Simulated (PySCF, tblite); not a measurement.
**C₅H₅ClNP: geometry, infrared bands and NMR shifts**

What infrared bands and NMR shifts should C₅H₅ClNP (`Cc1cpcnc1Cl`) show?

The runs use tblite 0.8.0 and PySCF 2.14.0, with density-fitted response routines of our own; the level of theory stands in each step. All values are computed, except where a source is named. Atoms count from 0, in the outputs and in this text.

## 1. The starting structure

13 atoms, charge 0, multiplicity 1; geometry from: force field or distance geometry start.

Bonds of the start (Å): C0–C1 1.49, C1–C2 1.40, C2–P3 1.82, P3–C4 1.82, C4–N5 1.35, N5–C6 1.35, C6–Cl7 1.74, C6–C1 1.41, C0–H8 1.10, C0–H9 1.10, C0–H10 1.10, C2–H11 1.09, C4–H12 1.08.

## 2. Relaxing the molecule with GFN2-xTB

What the job is given:

```
{"job": {"kind": "relax", "xc": "GFN2-xTB", "basis": "xTB"}, "charge": 0, "multiplicity": 1}
C     -1.938000     0.009100    -0.035200
C     -0.447100    -0.081000    -0.042600
C      0.150000    -1.313000    -0.348400
P      1.952400    -1.589900    -0.404500
C      2.510200     0.074300     0.072500
N      1.702000     1.122300     0.329500
C      0.353400     1.030000     0.277600
Cl    -0.369900     2.554500     0.682400
H     -2.308000     0.282900     0.961400
H     -2.416700    -0.944500    -0.295800
H     -2.284100     0.750000    -0.770500
H     -0.479300    -2.173500    -0.593300
H      3.570700     0.279400     0.149100
```

Run with:

```console
$ OMP_NUM_THREADS=1 python probes_run.py task.json out
```

This one command runs all jobs of the session in turn.

**Question.** This job is followed by: GFN2-xTB harmonic vibrations, gas phase; GIAO PBE0/pcSseg-1 NMR shielding, non-relativistic, gas phase. What will the session give for the following? strongest single infrared mode (GFN2-xTB); zero-point energy (GFN2-xTB); 13C shifts against TMS (PBE0/pcSseg-1); 1H shifts against TMS (PBE0/pcSseg-1, means over atoms taken as alike); 31P shifts against H3PO4 (PBE0/pcSseg-1); 15N shifts against NH3 (PBE0/pcSseg-1); 35Cl shifts against HCl (PBE0/pcSseg-1).

As calculated:

| quantity | value |
| --- | --- |
| strongest single infrared mode (GFN2-xTB) | 1018 cm⁻¹, 63 km/mol |
| zero-point energy (GFN2-xTB) | 55.1 kcal/mol |
| 13C shifts against TMS (PBE0/pcSseg-1) | 188.1, 175.3, 163.9, 139.6, 27.7 ppm |
| 1H shifts against TMS (PBE0/pcSseg-1, means over atoms taken as alike) | 10.29, 9.47, 2.61 ppm |
| 31P shifts against H3PO4 (PBE0/pcSseg-1) | 208.4 ppm |
| 15N shifts against NH3 (PBE0/pcSseg-1) | 370.5 ppm |
| 35Cl shifts against HCl (PBE0/pcSseg-1) | 321 ppm |

The optimisation took 25 steps and gained 0.332 eV; among the close pairs (by a distance rule), C2–P3 changed most, from 1.824 to 1.740 Å. No mode is imaginary among the 33: a minimum at this level. The strongest single mode, at 1018 cm⁻¹, is spread over several atoms, H9, C6, C0, H8 among them. Unscaled tight-binding wavenumbers are off by several per cent, some by more. Its intensities can rank the bands wrongly. NICS(1)zz of -25 ppm above the planar ring from C1 marks a diatropic (aromatic) ring current.

Cost: one of the runs behind this, the PBE0/pcSseg-1 NMR shielding run (13 atoms in its input), took 65 s on one thread (processor not recorded).
